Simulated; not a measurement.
A first try at vertical energies of changing the electron count of GeH4INO, SMILES [NH2][GeH]([OH])[I], using the program through its Python package.

The script reads `geh4ino.xyz`:
```text
8

N    -0.44250    1.20390    0.44420
Ge    0.53180   -0.15030   -0.25580
O     0.84600   -1.32930    1.02810
I    -0.66320   -1.27870   -2.13310
H    -1.39630    0.82470    0.72080
H    -0.70680    1.90030   -0.36900
H     1.89690    0.41870   -0.80170
H     0.02620   -1.64650    1.31060
```

`geh4ino_ip.py`:
```python
'''Vertical ionisation energy and electron affinity of GeH4INO.'''

import logging
import sys

import dft as az

logging.basicConfig(stream=sys.stdout, format='[%(levelname)s] %(message)s')
log = logging.getLogger('dft_job')
log.setLevel(logging.INFO)

params = {
    'basis_set': 'def2-SVPD',
    'functional': 'cam_b3lyp',
}


def energy(molecule, charge=0, unpaired=0):
    calc = (
        molecule.calculation()
        .basis(gaussian=params['basis_set'])
        .functional(params['functional'])
    )
    if charge:
        calc = calc.charge(charge)
    if unpaired:
        calc = calc.spin('collinear', total=unpaired)
    return calc.run(threads=1, backend='cpu').report['energy_ev']


def main() -> None:
    geh4ino = az.Crystal.molecule_from_extxyz('geh4ino.xyz')

    # delta-SCF style differences, no relaxation
    parent = energy(geh4ino, 0, 0)
    cation = energy(geh4ino, 1, 1)
    log.info(f'E(N)   = {parent:.5f} eV')
    log.info(f'E(N-1) = {cation:.5f} eV  (1 unpaired)')
    log.info(f'vertical ionisation energy {cation - parent:.3f} eV')
    anion = energy(geh4ino, -1, 1)
    log.info(f'E(N+1) = {anion:.5f} eV  (1 unpaired)')
    log.info(f'vertical electron affinity {parent - anion:.3f} eV' + ('' if anion < parent else ' (unbound in this basis)'))
    log.info(f'fundamental gap IP - EA = {cation + anion - 2 * parent:.3f} eV')


if __name__ == '__main__':
    main()
```

```console
$ python geh4ino_ip.py
Traceback (most recent call last):
  File "geh4ino_ip.py", line 47, in <module>
    main()
    ~~~~^^
  File "geh4ino_ip.py", line 35, in main
    parent = energy(geh4ino, 0, 0)
  File "geh4ino_ip.py", line 28, in energy
    return calc.run(threads=1, backend='cpu').report['energy_ev']
           ~~~~~~~~~~~~~~~~~~~~~~~~~~~~~~~~~~~~~~~~~^^^^^^^^^^^^^
KeyError: 'energy_ev'
```

Why does it end like this?

The fault: the report has no such key (the free energy stands under free_energy_ev). Mended:

```diff
--- before
+++ after
@@ -27,3 +27,3 @@
         calc = calc.spin('collinear', total=unpaired)
-    return calc.run(threads=1, backend='cpu').report['energy_ev']
+    return calc.run(threads=1, backend='cpu').report['free_energy_ev']
```

After the fix:

`python geh4ino_ip.py` gives:
```text
[INFO] E(N)   = -68215.67413 eV
[INFO] E(N-1) = -68205.80747 eV  (1 unpaired)
[INFO] vertical ionisation energy 9.867 eV
[INFO] E(N+1) = -68215.06266 eV  (1 unpaired)
[INFO] vertical electron affinity -0.611 eV (unbound in this basis)
[INFO] fundamental gap IP - EA = 10.478 eV
```

Reading the output:
- Total energies depend on the basis set; only differences at equal settings carry meaning.
- The geometry is a force-field or estimated start, not a minimum of this method, and the basis set is short of its limit. All parts are taken at fixed geometry, without zero-point energy. At an unrelaxed start these energies can be a whole eV from those at the minimum, and a small affinity can change sign.
- def2 sets replace the cores of elements past krypton by effective core potentials.
- A negative electron affinity means that the anion is unbound here; its size hangs on the basis and tends to about zero as the basis grows, and so does its part in any gap built on it.
- Finished in 89 s on 1 thread of Arm Neoverse V2 (shared host), peak memory 0.79 GiB.
